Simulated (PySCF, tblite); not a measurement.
# C8H7O3−: tautomers

Aim: compute the tautomers of C8H7O3− (`C=CCc1ccc(C(=O)[O-])o1`).

Computed with tblite 0.8.0 and PySCF 2.14.0 and routines of our own; the level stands in each step. Atoms count from 0.

## 1. The starting structure

18 atoms, charge -1, multiplicity 1; geometry from: start built from the parent or by distance geometry.

## 2. Geometry optimisation with GFN2-xTB

The job: settings as JSON, then the geometry in Å.

```
{"job": {"kind": "relax", "xc": "GFN2-xTB", "basis": "xTB"}, "charge": -1, "multiplicity": 1}
C     -3.321500     0.939300    -0.607200
C     -2.299900     0.136500    -0.789600
C     -1.447600    -0.460500     0.355800
C     -0.023600    -0.092100     0.272100
C      0.684100     1.047700     0.543200
C      2.036000     0.735000     0.297700
C      2.098500    -0.591400    -0.068900
C      3.439400    -1.380900    -0.402300
O      4.519800    -0.733000    -0.339900
O      3.295600    -2.615300    -0.718600
O      0.819400    -1.115500    -0.072700
H     -3.678000     1.246600     0.384000
H     -3.891000     1.328800    -1.444700
H     -1.976400    -0.157300    -1.781400
H     -1.588700    -1.526700     0.326900
H     -1.866800    -0.127100     1.344700
H      0.274600     2.009400     0.831300
H      2.908400     1.369200     0.386200
```

Started as:

```console
$ OMP_NUM_THREADS=1 python redox_run.py task.json out
```

The driver reads the jobs from task.json and runs them one after another.

The program printed:

```text
step      E/eV     max force
  0    -900.23088    2.822
  1    -900.42959    1.258
  2    -900.46011    1.211
  3    -900.48136    0.401
  4    -900.49646    0.331
  5    -900.50435    0.359
  6    -900.51082    0.183
  7    -900.51484    0.111
  8    -900.51645    0.103
  9    -900.51849    0.086
 10    -900.51977    0.100
 11    -900.52095    0.096
 12    -900.52215    0.081
 13    -900.52364    0.101
 14    -900.52513    0.108
 15    -900.52632    0.094
 16    -900.52719    0.068
 17    -900.52798    0.067
 18    -900.52882    0.093
 19    -900.52969    0.068
 20    -900.53045    0.055
 21    -900.53105    0.062
 22    -900.53156    0.074
 23    -900.53204    0.067
 24    -900.53243    0.054
 25    -900.53273    0.053
 26    -900.53299    0.045
 27    -900.53325    0.040
 28    -900.53351    0.033
 29    -900.53374    0.039
 30    -900.53396    0.044
 31    -900.53420    0.045
 32    -900.53443    0.040
 33    -900.53463    0.038
 34    -900.53476    0.039
 35    -900.53488    0.032
 36    -900.53501    0.028
 37    -900.53514    0.026
 38    -900.53525    0.025
 39    -900.53533    0.023
 40    -900.53540    0.019
 41    -900.53548    0.019
 42    -900.53553    0.019
 43    -900.53557    0.017
 44    -900.53561    0.016
 45    -900.53566    0.018
 46    -900.53572    0.026
 47    -900.53580    0.029
 48    -900.53586    0.025
 49    -900.53591    0.018
 50    -900.53597    0.017
 51    -900.53604    0.021
 52    -900.53611    0.026
 53    -900.53617    0.021
 54    -900.53621    0.013
 55    -900.53624    0.013
 56    -900.53626    0.011
 57    -900.53628    0.012
 58    -900.53629    0.009
```

The steps of the relaxation: (not every step is listed)

```csv
step,energy from step 0 (eV),largest force (eV/Å)
0,0.0000,2.8220
1,-0.1987,1.2580
2,-0.2292,1.2114
3,-0.2505,0.4014
4,-0.2656,0.3309
5,-0.2735,0.3594
6,-0.2799,0.1825
7,-0.2840,0.1115
8,-0.2856,0.1028
12,-0.2913,0.0814
16,-0.2963,0.0681
20,-0.2996,0.0554
24,-0.3016,0.0544
28,-0.3026,0.0330
32,-0.3036,0.0399
36,-0.3041,0.0285
40,-0.3045,0.0194
44,-0.3047,0.0163
48,-0.3050,0.0248
52,-0.3052,0.0257
53,-0.3053,0.0212
54,-0.3053,0.0134
55,-0.3054,0.0127
56,-0.3054,0.0112
57,-0.3054,0.0119
58,-0.3054,0.0088
```

Close pairs (by a distance rule), those that changed most:

```csv
bond,before (Å),after (Å),change (Å)
C1–C2,1.548,1.497,-0.051
C7–O9,1.282,1.235,-0.048
C6–C7,1.591,1.556,-0.035
C6–O10,1.382,1.351,-0.032
C2–H15,1.125,1.094,-0.031
C2–C3,1.473,1.499,+0.026
C7–O8,1.261,1.238,-0.023
C3–O10,1.370,1.348,-0.022
```

The end geometry stands in the next job.

## 3. Infrared spectrum with GFN2-xTB

The job: settings as JSON, then the geometry in Å.

```
{"job": {"kind": "ir", "xc": "GFN2-xTB", "basis": "xTB"}, "charge": -1, "multiplicity": 1}
C     -3.240854     0.943961    -0.611118
C     -2.216781     0.120757    -0.743371
C     -1.465811    -0.497897     0.393732
C     -0.012730    -0.138339     0.316062
C      0.642612     1.043042     0.515521
C      2.010071     0.774653     0.277812
C      2.099255    -0.550830    -0.056900
C      3.352080    -1.396359    -0.427865
O      4.412731    -0.759475    -0.378390
O      3.142190    -2.576506    -0.723455
O      0.865099    -1.099474    -0.034162
H     -3.627179     1.215948     0.358849
H     -3.739398     1.382980    -1.460221
H     -1.841145    -0.131588    -1.726395
H     -1.535187    -1.587188     0.329256
H     -1.891852    -0.169701     1.346029
H      0.198316     1.979205     0.799052
H      2.831064     1.459448     0.342266
```

The program printed:

```text
mode    cm-1     km/mol
  1      10.6      3.48
  2      26.5      0.41
  3      57.2      0.66
  4     103.7      2.24
  5     120.1      1.72
  6     165.0      2.72
  7     279.4      1.64
  8     325.7      3.27
  9     370.5      3.81
 10     406.6      1.01
 11     516.4      1.04
 12     578.0     10.32
 13     584.8      6.27
 14     619.0      6.06
 15     722.2    168.48
 16     744.9     35.80
 17     749.2     30.67
 18     810.8      4.64
 19     833.9      1.61
 20     876.8     13.82
 21     902.3     13.98
 22     925.1     28.63
 23     953.7      2.30
 24     984.5     15.23
 25    1019.4     15.58
 26    1040.2     16.40
 27    1084.0      4.09
 28    1135.7     28.74
 29    1177.3     12.05
 30    1191.6     89.19
 31    1250.3      1.41
 32    1274.0    133.03
 33    1283.2    339.73
 34    1303.9     15.65
 35    1366.7     23.21
 36    1419.0      8.36
 37    1447.8      0.93
 38    1475.1     11.18
 39    1584.3      5.15
 40    1710.7     36.44
 41    1781.5    569.43
 42    2949.7     51.15
 43    2962.7     21.16
 44    3059.7     25.27
 45    3082.2     37.72
 46    3103.5     89.98
 47    3129.5     67.28
 48    3180.3     33.58
ZPE 339.016  H(298)-E 369.316  G(298)-E 242.263 kJ/mol  S 426.14 J/(mol K)
```

Which atoms move in the most intense modes:

```csv
cm⁻¹,km/mol,atoms
722,168.5,"C7 34 %, O8 23 %, O9 23 %"
1192,89.2,"C6 48 %, O10 17 %, C4 11 %"
1274,133.0,"H13 17 %, C3 15 %, O8 12 %, O9 11 %"
1283,339.7,"O8 22 %, C7 21 %, O9 20 %, H13 11 %"
1782,569.4,"C7 69 %, O9 16 %, O8 15 %"
2950,51.1,H15 91 %
3104,90.0,"H12 56 %, H11 31 %"
3130,67.3,H16 91 %
```

## 4. Relaxing the molecule at BP86-D3(BJ)/ma-def2-SVP

Settings changed since step 3:

```diff
@@ -1,2 +1,2 @@
-{"job": {"kind": "ir", "xc": "GFN2-xTB", "basis": "xTB"}, "charge": -1, "multiplicity": 1}
+{"job": {"xc": "BP86", "basis": "ma-def2-SVP", "d3": "d3bj", "grid": 1, "kind": "geom"}, "charge": -1, "multiplicity": 1}
 C     -3.240854     0.943961    -0.611118
```

The program printed:

```text
step   0  E = -534.42254681  max force = 0.036773
step   1  E = -534.43067281  max force = 0.004336
step   2  E = -534.43078067  max force = 0.000850
step   3  E = -534.43078879  max force = 0.000545
step   4  E = -534.43076745  max force = 0.001232
step   5  E = -534.43077507  max force = 0.001182
step   6  E = -534.43081076  max force = 0.000416
step   7  E = -534.43083067  max force = 0.000583
step   8  E = -534.43084553  max force = 0.000704
step   9  E = -534.43086330  max force = 0.000444
step  10  E = -534.43088561  max force = 0.000377
step  11  E = -534.43091325  max force = 0.000638
step  12  E = -534.43094197  max force = 0.000521
step  13  E = -534.43096899  max force = 0.000247
step  14  E = -534.43099446  max force = 0.000176
step  15  E = -534.43101920  max force = 0.000162
step  16  E = -534.43105201  max force = 0.000150
step  17  E = -534.43109287  max force = 0.000125
step  18  E = -534.43114363  max force = 0.000239
step  19  E = -534.43120997  max force = 0.000282
step  20  E = -534.43125827  max force = 0.000349
step  21  E = -534.43126155  max force = 0.000256
optimisation converged
```

Wall time 9.6 min (1 thread of Arm Neoverse V2, shared host); peak memory 0.97 GiB.

Step by step:

```csv
step,energy from step 0 (eV),largest force component (eV/Å)
0,0.0000,1.8909
1,-0.2211,0.2230
2,-0.2241,0.0437
3,-0.2243,0.0280
4,-0.2237,0.0634
5,-0.2239,0.0608
6,-0.2249,0.0214
7,-0.2254,0.0300
8,-0.2258,0.0362
9,-0.2263,0.0228
10,-0.2269,0.0194
11,-0.2277,0.0328
12,-0.2284,0.0268
13,-0.2292,0.0127
14,-0.2299,0.0091
15,-0.2305,0.0083
16,-0.2314,0.0077
17,-0.2326,0.0064
18,-0.2339,0.0123
19,-0.2357,0.0145
20,-0.2371,0.0179
21,-0.2371,0.0132
```

Close pairs (by a distance rule), those that changed most:

```csv
bond,before (Å),after (Å),change (Å)
C6–O10,1.351,1.385,+0.034
C7–O8,1.238,1.266,+0.028
C0–C1,1.321,1.348,+0.028
C7–O9,1.235,1.261,+0.026
C0–H11,1.079,1.104,+0.025
C5–H17,1.071,1.096,+0.025
C0–H12,1.078,1.103,+0.025
C1–H13,1.082,1.106,+0.024
```

The final coordinates are the input of the step that follows.

```csv
at the end point,value
point group (found at 0.08 Å tolerance),C1
"rotational constants (GHz, main isotopes)","3.682, 0.510, 0.457"
```

## 5. Single point (C₈H₇O₃−): M06-2X/ma-def2-SVP

Geometry: BP86-D3(BJ)/ma-def2-SVP.

The job: settings as JSON, then the geometry in Å.

```
{"job": {"kind": "sp", "xc": "M06-2X", "basis": "ma-def2-SVP", "grid": 3}, "charge": -1, "multiplicity": 1}
C     -3.215833     1.075598    -0.975441
C     -2.119857     0.325599    -1.208135
C     -1.453133    -0.582811    -0.208905
C     -0.035090    -0.175508     0.067321
C      0.592674     1.053712     0.173286
C      1.969101     0.772893     0.475006
C      2.106364    -0.605247     0.532134
C      3.324752    -1.503235     0.786853
O      4.385882    -0.847754     1.004836
O      3.126301    -2.747558     0.743024
O      0.871114    -1.177342     0.279072
H     -3.718708     1.067759     0.007640
H     -3.645373     1.727965    -1.753678
H     -1.627962     0.379227    -2.197677
H     -1.422463    -1.620788    -0.610461
H     -2.060039    -0.627638     0.726635
H      0.107791     2.031033     0.047726
H      2.794821     1.475869     0.630981
```

The program printed:

```text
coarse grid: 74288 points
cycle   1  E = -533.8997880479  dE =  2.086e+00  |g| = 1.080e+00  |ddm| = 6.994e+00
cycle   2  E = -533.7211114746  dE =  1.787e-01  |g| = 1.516e+00  |ddm| = 4.563e+01
cycle   3  E = -534.1596976123  dE = -4.386e-01  |g| = 7.352e-02  |ddm| = 4.322e+01
cycle   4  E = -534.1608891501  dE = -1.192e-03  |g| = 4.996e-02  |ddm| = 1.016e+00
cycle   5  E = -534.1615066078  dE = -6.175e-04  |g| = 1.771e-02  |ddm| = 2.320e-01
cycle   6  E = -534.1615823196  dE = -7.571e-05  |g| = 4.611e-03  |ddm| = 1.289e-01
cycle   7  E = -534.1615893124  dE = -6.993e-06  |g| = 2.105e-03  |ddm| = 3.534e-02
final grid: 223848 points
cycle   8  E = -534.1614541877  dE = -3.799e-06  |g| = 2.731e-03  |ddm| = 3.825e-02
cycle   9  E = -534.1614525828  dE =  1.605e-06  |g| = 3.884e-03  |ddm| = 1.305e-02
cycle  10  E = -534.1614559857  dE = -3.403e-06  |g| = 3.281e-04  |ddm| = 7.457e-03
cycle  11  E = -534.1614560074  dE = -2.162e-08  |g| = 1.454e-04  |ddm| = 1.376e-03
cycle  12  E = -534.1614560119  dE = -4.532e-09  |g| = 7.664e-05  |ddm| = 4.856e-04
converged SCF energy = -534.1614560119
```

Wall time 38 s (1 thread of Arm Neoverse V2, shared host); peak memory 0.77 GiB.

## 6. Single point (C8H7O3−): M06-2X/ma-def2-SVP in tetrahydrofuran

Geometry: BP86-D3(BJ)/ma-def2-SVP.

Settings changed since step 5:

```diff
@@ -1,2 +1,2 @@
-{"job": {"kind": "sp", "xc": "M06-2X", "basis": "ma-def2-SVP", "grid": 3}, "charge": -1, "multiplicity": 1}
+{"job": {"kind": "sp", "xc": "M06-2X", "basis": "ma-def2-SVP", "grid": 3, "solvent": "tetrahydrofuran"}, "charge": -1, "multiplicity": 1}
 C     -3.215833     1.075598    -0.975441
```

The program printed:

```text
final grid: 223848 points
cycle   1  E = -534.2531041655  dE = -4.631e-03  |g| = 5.286e-02  |ddm| = 1.880e+00
cycle   2  E = -534.2531736722  dE = -6.951e-05  |g| = 5.643e-02  |ddm| = 3.020e-01
cycle   3  E = -534.2539383347  dE = -7.647e-04  |g| = 8.643e-03  |ddm| = 1.082e-01
cycle   4  E = -534.2539601816  dE = -2.185e-05  |g| = 4.909e-03  |ddm| = 4.038e-02
cycle   5  E = -534.2539667301  dE = -6.549e-06  |g| = 1.247e-03  |ddm| = 1.766e-02
cycle   6  E = -534.2539671596  dE = -4.295e-07  |g| = 4.885e-04  |ddm| = 4.388e-03
cycle   7  E = -534.2539672202  dE = -6.061e-08  |g| = 2.150e-04  |ddm| = 1.705e-03
cycle   8  E = -534.2539672317  dE = -1.149e-08  |g| = 7.016e-05  |ddm| = 6.231e-04
cycle   9  E = -534.2539672330  dE = -1.374e-09  |g| = 1.922e-05  |ddm| = 2.316e-04
converged SCF energy = -534.2539672330
```

Run time: 42 s. Hardware: 1 thread of Arm Neoverse V2, shared host; peak memory 0.95 GiB.

## 7. Single point (C8H7O3−): M06-2X/ma-def2-SVP in dichloromethane

Geometry: BP86-D3(BJ)/ma-def2-SVP.

Settings changed since step 6:

```diff
@@ -1,2 +1,2 @@
-{"job": {"kind": "sp", "xc": "M06-2X", "basis": "ma-def2-SVP", "grid": 3, "solvent": "tetrahydrofuran"}, "charge": -1, "multiplicity": 1}
+{"job": {"kind": "sp", "xc": "M06-2X", "basis": "ma-def2-SVP", "grid": 3, "solvent": "dichloromethane"}, "charge": -1, "multiplicity": 1}
 C     -3.215833     1.075598    -0.975441
```

The program printed:

```text
final grid: 223848 points
cycle   1  E = -534.2558526710  dE = -4.945e-03  |g| = 5.433e-02  |ddm| = 1.923e+00
cycle   2  E = -534.2559439854  dE = -9.131e-05  |g| = 5.765e-02  |ddm| = 3.136e-01
cycle   3  E = -534.2567423443  dE = -7.984e-04  |g| = 8.976e-03  |ddm| = 1.099e-01
cycle   4  E = -534.2567663939  dE = -2.405e-05  |g| = 5.093e-03  |ddm| = 4.289e-02
cycle   5  E = -534.2567734657  dE = -7.072e-06  |g| = 1.282e-03  |ddm| = 1.840e-02
cycle   6  E = -534.2567739207  dE = -4.550e-07  |g| = 5.017e-04  |ddm| = 4.463e-03
cycle   7  E = -534.2567739855  dE = -6.473e-08  |g| = 2.206e-04  |ddm| = 1.739e-03
cycle   8  E = -534.2567739976  dE = -1.214e-08  |g| = 7.311e-05  |ddm| = 6.350e-04
cycle   9  E = -534.2567739991  dE = -1.476e-09  |g| = 1.976e-05  |ddm| = 2.321e-04
converged SCF energy = -534.2567739991
```

Run time: 42 s. Hardware: 1 thread of Arm Neoverse V2, shared host; peak memory 0.95 GiB.

(Part 1 of 3 ends here.)
